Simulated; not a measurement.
# La4Y2O9: levels at named points

Aim: the gap, band edges and levels at named points of La4Y2O9.

Method: DFT PBEsol, scalar-relativistic, plane waves, PAW.

That is the level of the relaxation; later steps name their own.

## 1. Starting point

Symmetry: C2/m, No. 12, monoclinic system. Conventional cell: a = 6.724 Å, b = 11.647 Å, c = 6.036 Å, α = 90.00°, β = 90.00°, γ = 90.00°. Around Y (site symmetry m) lie 7 O at 2.33 to 2.69 Å. La (site symmetry 1) is surrounded by 7 O at 2.33 to 2.69 Å. O (site symmetry m) is surrounded by 2 La at 2.33 Å and 2 Y at 2.33 to 2.41 Å. Around O (site symmetry 1) lie 3 La at 2.33 to 2.41 Å and 1 Y at 2.33 Å. O (site symmetry 2) is surrounded by 4 La at 2.69 Å and 2 Y at 2.69 Å. O (site symmetry 2/m) is surrounded by 2 Y at 2.69 Å and 4 La at 2.69 Å.

As a file:

```cif
data_structure
_symmetry_space_group_name_H-M 'C2/m'
_symmetry_Int_Tables_number 12
_cell_length_a 6.7242
_cell_length_b 11.6466
_cell_length_c 6.0364
_cell_angle_alpha 90.000
_cell_angle_beta 90.000
_cell_angle_gamma 90.000
_cell_volume 472.73
loop_
_atom_site_label
_atom_site_type_symbol
_atom_site_symmetry_multiplicity
_atom_site_Wyckoff_symbol
_atom_site_fract_x
_atom_site_fract_y
_atom_site_fract_z
_atom_site_occupancy
Y1 Y 4 i 0.33333 0.00000 0.75376 1
La1 La 8 j 0.33333 0.33333 0.75376 1
O1 O 4 i 0.33333 0.00000 0.35411 1
O2 O 8 j 0.33333 0.33333 0.35411 1
O3 O 4 g 0.50000 0.16667 0.00000 1
O4 O 2 a 0.00000 0.00000 0.00000 1
```

## 2. Quick check of gap, pressure and forces

input.yaml reads:

```yaml
crystal:
  lattice:
    - [0.0, 0.0, 6.03641006]
    - [0.0, 6.72415664, 0.0]
    - [-5.82329047, -3.36207832, 0.0]
  atoms:
    - { symbol: "Y", position: [0.75376432, 0.33333333, 0.33333333] }
    - { symbol: La, position: [0.75376432, 1.0, 0.66666666] }
    - { symbol: La, position: [0.75376432, 0.66666666, 1.0] }
    - { symbol: "Y", position: [0.24623568, 0.66666667, 0.66666667] }
    - { symbol: La, position: [0.24623568, 0.33333334, 0.0] }
    - { symbol: La, position: [0.24623568, 0.0, 0.33333334] }
    - { symbol: O, position: [0.35410935, 0.33333333, 0.33333333] }
    - { symbol: O, position: [0.35410935, 1.0, 0.66666666] }
    - { symbol: O, position: [0.35410935, 0.66666666, 1.0] }
    - { symbol: O, position: [0.64589065, 0.66666667, 0.66666667] }
    - { symbol: O, position: [0.64589065, 0.33333334, 0.0] }
    - { symbol: O, position: [0.64589065, 0.0, 0.33333334] }
    - { symbol: O, position: [0.0, 0.33333333, 0.66666667] }
    - { symbol: O, position: [0.0, 0.0, 0.0] }
    - { symbol: O, position: [0.0, 0.66666667, 0.33333333] }
basis:
  ecutwfc: 420
kpoints:
  mp_grid: { grid: [4, 3, 3] }
hamiltonian:
  xc: pbesol
scf:
  occupations: { method: gaussian, width: 0.1 }
output:
  forces: true
  stress: true
  eigenvalues: true
```

Started as:

```console
dft run input.yaml --threads 4 --pin off --max-ram 10240MiB --backend cpu --events-out ev --progress --plain --runs-dir out
```

Output:

```text
Warning: RAYON_NUM_THREADS=4 ignored (pool sized by the plan → 4); use --threads N
Engine: dft, x86_64-unknown-linux-gnu
Pseudopotentials: kind: paw
Pseudopotential: Y, paw, valence charge 11, recommended cutoff 420 eV (normal), Y.paw
Pseudopotential: La, paw, valence charge 11, recommended cutoff 420 eV (normal), La.paw
Pseudopotential: O, paw, valence charge 6, recommended cutoff 420 eV (normal), O.paw
Functional definition: PBEsol
  exchange = pbesol_x
  correlation = pbesol_c
Crystal: 15 atoms, lattice volume = 236.366 Å³
Basis set: ecut = 420 eV, 4617 PW (Γ), exchange–correlation on 90×90×90 points (8 copies of the dense FFT grid, shifted against one another)
Bands: 75, of which v1, the nominal top of the filled ones, is band 60 counted from 1 (59 counted from 0)
Symmetry: 4 space group operations
Space group: C2/m (ITA 12), of the structure as read, at distance tolerance 6.2e-5 Å
k-points: 14 of 36
Non-local potential: Y, projectors of the file, l = 0: 3, l = 1: 2, l = 2: 2, l = 3: 1
Non-local potential: La, projectors of the file, l = 0: 3, l = 1: 2, l = 2: 2, l = 3: 3
Non-local potential: O, projectors of the file, l = 0: 2, l = 1: 2, l = 2: 1
PAW form: soft (Blöchl's): semilocal exchange-correlation on the pseudo side does not see the compensation charge
PAW frozen core: Y, regenerated for the run's functional, and the local potential with it (the file was generated under x = pbe(κ = 0.804, μ = 0.2195149727645171), c = pbe(β = 0.06672455060314922))
PAW frozen core: La, regenerated for the run's functional, and the local potential with it (the file was generated under x = pbe(κ = 0.804, μ = 0.2195149727645171), c = pbe(β = 0.06672455060314922))
PAW frozen core: O, regenerated for the run's functional, and the local potential with it (the file was generated under x = pbe(κ = 0.804, μ = 0.2195149727645171), c = pbe(β = 0.06672455060314922))
PAW one-centre angular grid: Y, 590 points (default); XC on 64 Gauss nodes
PAW one-centre angular grid: La, 590 points (default); XC on 64 Gauss nodes
PAW one-centre angular grid: O, 110 points (default); XC on 64 Gauss nodes
Initial density: superposition of atomic densities (neutral atoms: chi_scale 0, normalization atom), corrected by the library's trained network
Initial wavefunctions: pseudopotential atomic-orbital guess
Functional: x = pbesol(κ = 0.804, μ = 0.12345679012345678), c = pbesol(β = 0.046)
SCF iter   1: F=—  HF=-37311.659693 eV  |F-HF|=—  |Δ(HF+E_count)|=         —  Δρ=1.56e-2  dr2=5.28e-1  ethr=1.77e-3  ⟨swp⟩=6.3  Hψ=4090  notcnv=0
preconditioner: auto → Resta (q_TF=auto, 2.437 Å⁻¹)  ε∞=4.5  [insulator: Δε(μ)=3.675 eV  Ē_g=13.414 eV  σ=0.100 eV  W_gap=1.00  n_scr=70 (ndim 8)  ℏωp=25.1 eV  f_vac=0.022  D(μ)=0.00/eV (n_scr^D=0)  ε∞_Penn≈4.5]
SCF iter   2: F=—  HF=-37311.561125 eV  |F-HF|=—  |Δ(HF+E_count)|=   9.86e-2  Δρ=5.76e-3  dr2=5.76e-2  ethr=4.40e-4  ⟨swp⟩=2.9  Hψ=2028  notcnv=0  defer=129
SCF iter   3: F=—  HF=-37311.549296 eV  |F-HF|=—  |Δ(HF+E_count)|=   1.18e-2  Δρ=1.32e-3  dr2=3.83e-3  ethr=4.80e-5  ⟨swp⟩=2.1  Hψ=1706  notcnv=0  defer=59
automatic band count: iteration 3 solves 70 bands in place of 75: the levels show a gap, and the empty bands left out lie too high to hold charge; the band table lists the bands solved (type scf.n_extra_bands for more)
SCF iter   4: F=—  HF=-37311.550121 eV  |F-HF|=—  |Δ(HF+E_count)|=   8.25e-4  Δρ=9.28e-4  dr2=1.91e-3  ethr=3.19e-6  ⟨swp⟩=2.0  Hψ=1647  notcnv=0  defer=59
SCF iter   5: F=—  HF=-37311.549830 eV  |F-HF|=—  |Δ(HF+E_count)|=   2.90e-4  Δρ=1.70e-4  dr2=7.08e-5  ethr=1.59e-6  ⟨swp⟩=2.0  Hψ=1392  notcnv=0  defer=59
SCF iter   6: F=—  HF=-37311.549686 eV  |F-HF|=—  |Δ(HF+E_count)|=   1.44e-4  Δρ=4.86e-5  dr2=6.84e-6  ethr=5.90e-8  ⟨swp⟩=2.0  Hψ=1646  notcnv=0  defer=50
SCF iter   7: F=—  HF=-37311.549687 eV  |F-HF|=—  |Δ(HF+E_count)|=   1.27e-6  Δρ=2.38e-5  dr2=1.60e-6  ethr=5.70e-9  ⟨swp⟩=2.0  Hψ=1682  notcnv=0  defer=50
SCF iter   8: F=—  HF=-37311.549689 eV  |F-HF|=—  |Δ(HF+E_count)|=   1.41e-6  Δρ=3.24e-5  dr2=2.16e-6  ethr=1.33e-9  ⟨swp⟩=2.0  Hψ=1587  notcnv=0  defer=50
SCF iter   9: F=-37311.549688 eV  HF=-37311.549688 eV  |F-HF|=2.74e-8  |Δ(HF+E_count)|=   3.52e-7  Δρ=3.58e-6  dr2=3.73e-8  ethr=8.33e-11  ⟨swp⟩=13.8  Hψ=5264  notcnv=0
SCF 1 converged in 9 iterations: F = -37311.549688 eV  dr2 = 3.73e-8
SCF converged after 9 iterations
Free energy (F): -37311.549688 eV
Harris-Foulkes:  -37311.549688 eV  (|F-HF|=2.74e-8)
Internal energy: -37311.549688 eV  (E = F + TS)
E sigma→0 (E₀):  -37311.549688 eV
Fermi energy:    11.156201 eV
--- Per-component energies (eV) ---
  E_band       = -201.578910
  E_kinetic    = 2949.617090
  E_local      = -5055.715070  (includes V_loc(G=0)·N_el)
  E_nonlocal   = 927.247619
  E_hartree    = 1752.227959
  E_xc         = -1559.984597
  E_vxc        = -1836.456491  (∫ρ·V_xc dr)
  E_paw        = -28232.896660  (= ΣΔE_a)
  E_vpaw       = -690.749309  (= ΣTr[D̂ρ^β])
  E_aug_tail   = 0.021702  (compensation charges beyond the density's cutoff)
  E_ewald      = -8093.360906
  E_core_change = 1.293175  (= ΣΔE_core)
  E_smearing   = -0.000000  (= −TS)
  E_closure    = 0.000000  (closes the sum)
  Σ components = -37311.549688   (vs F -37311.549688, Δ=0.00e0)
--- Forces (eV/Å), atoms counted from 1 ---
  atom   1  Y     -0.12382474     0.07149025    -1.15345497
  atom   2  La     0.00104782    -0.15340182     0.09780803
  atom   3  La     0.13337378     0.07579347     0.09780803
  atom   4  Y      0.12382474    -0.07149025     1.15345497
  atom   5  La    -0.13337378    -0.07579347    -0.09780803
  atom   6  La    -0.00104782     0.15340182    -0.09780803
  atom   7  O     -0.91108707     0.52601637     0.39598991
  atom   8  O     -0.00225104    -1.05383980    -0.32536495
  atom   9  O      0.91152652     0.52886936    -0.32536495
  atom  10  O      0.91108707    -0.52601637    -0.39598991
  atom  11  O     -0.91152652    -0.52886936     0.32536495
  atom  12  O      0.00225104     1.05383980     0.32536495
  atom  13  O      0.41058806     0.71115939     0.00000000
  atom  14  O      0.00000000     0.00000000     0.00000000
  atom  15  O     -0.41058806    -0.71115939    -0.00000000
  max |Σ_I F_I| component: 1.11e-16 eV/Å
--- Stress (GPa, compression-positive) ---
       -6.181479      -0.022834       0.098533
       -0.022834      -6.207846      -0.056888
        0.098533      -0.056888      -4.375197
  P = ⅓ Tr σ = -5.5882 GPa (-55.882 kbar)
--- Band table (eV; the first three rows and the last of 14) ---
  k-point 0: bands = ["-31.2562", "-31.2416", "-20.2451", "-20.0461", "-20.0245", "-20.0245", "-11.5370", "-11.4194", "-11.4084", "-11.3890", "-11.3750", "-11.2580", "-7.6331", "-7.6307", "-7.5491", "-7.3613", "-7.0993", "-6.3327", "-6.1720", "-6.1672", "-6.0403", "-4.1874", "-4.1403", "-3.9567", "-3.8739", "-3.6870", "-3.6816", "-3.5716", "-3.1372", "-2.4205", "-2.3826", "-2.3154", "-2.2652", "6.7859", "6.8235", "6.8271", "6.9181", "6.9474", "7.0425", "7.2891", "7.2925", "7.3911", "7.4727", "7.6734", "7.7364", "7.7516", "7.8126", "7.8891", "7.9886", "8.3382", "8.3472", "8.3881", "8.3949", "8.4175", "8.4307", "8.8036", "8.8638", "9.0586", "9.0886", "9.1853", "13.0796", "13.1066", "13.5410", "13.8354", "13.8440", "13.9121", "14.1210", "14.1910", "14.2050", "14.2781"]
  k-point 1: bands = ["-31.2561", "-31.2416", "-20.2046", "-20.1052", "-20.0327", "-20.0004", "-11.5257", "-11.4221", "-11.3990", "-11.3849", "-11.3715", "-11.2712", "-7.6621", "-7.5657", "-7.5303", "-7.3173", "-7.0609", "-6.6698", "-6.2384", "-6.1088", "-6.0130", "-4.1525", "-4.0049", "-3.9423", "-3.7151", "-3.6209", "-3.5696", "-3.4859", "-3.0342", "-2.7385", "-2.4663", "-2.4538", "-2.3013", "6.4487", "6.7441", "6.9270", "6.9978", "7.0759", "7.0949", "7.1856", "7.2521", "7.2909", "7.3343", "7.5228", "7.5615", "7.8492", "7.9413", "8.0886", "8.1634", "8.2174", "8.3302", "8.3905", "8.5031", "8.5499", "8.6938", "8.7611", "8.8511", "8.8787", "8.9415", "9.0942", "13.1761", "13.3385", "13.5793", "13.9044", "13.9447", "14.1575", "14.2268", "14.3813", "14.4641", "14.5351"]
  k-point 2: bands = ["-31.2561", "-31.2416", "-20.1721", "-20.1356", "-20.0363", "-20.0002", "-11.5245", "-11.4132", "-11.4011", "-11.3854", "-11.3685", "-11.2712", "-7.7594", "-7.6703", "-7.4663", "-7.0739", "-6.9647", "-6.9042", "-6.2144", "-6.1893", "-5.9681", "-4.0832", "-3.9902", "-3.9567", "-3.7499", "-3.7061", "-3.5457", "-3.1338", "-3.0042", "-2.8275", "-2.6357", "-2.4714", "-2.3655", "6.3404", "6.6554", "6.7824", "7.0597", "7.1018", "7.1426", "7.1724", "7.3226", "7.4124", "7.4419", "7.5812", "7.6172", "7.8125", "7.9134", "8.0226", "8.0979", "8.1499", "8.2796", "8.3521", "8.4302", "8.5168", "8.6999", "8.7794", "8.9201", "8.9547", "8.9980", "9.0267", "13.2433", "13.2841", "13.2868", "14.1080", "14.1656", "14.1742", "14.4933", "14.5306", "14.5945", "14.6615"]
  k-point 13: bands = ["-31.2489", "-31.2488", "-20.1341", "-20.1106", "-20.0503", "-20.0496", "-11.5302", "-11.5149", "-11.4041", "-11.3838", "-11.2923", "-11.2709", "-7.7932", "-7.7408", "-7.4497", "-7.2493", "-7.0060", "-6.7625", "-6.1093", "-6.0030", "-5.9483", "-4.0457", "-3.9388", "-3.8918", "-3.8515", "-3.6841", "-3.4388", "-3.3389", "-3.0771", "-2.6288", "-2.6026", "-2.5978", "-2.2456", "6.0473", "6.5129", "6.5661", "6.5874", "6.8820", "6.8957", "7.0328", "7.0694", "7.1878", "7.3908", "7.4448", "7.6101", "7.6326", "7.9096", "7.9315", "7.9972", "8.2183", "8.4598", "8.5199", "8.5509", "8.7458", "8.8316", "8.8502", "8.9351", "9.1248", "9.1511", "9.1656", "13.7272", "13.8775", "13.8894", "14.0079", "14.1041", "14.1144", "14.3722", "14.4682", "14.4870", "14.6003"]
```

It took 6.3 s on 4 threads of Intel Xeon at 2.70GHz, shared host; peak memory 0.92 GiB.

Read-out: pressure -5.6 GPa, largest force 1.16 eV/Å, gap on this mesh 3.85 eV. Stress or forces are large, so a loose relaxation on a coarse mesh comes first.

[end of part 1 of 4]
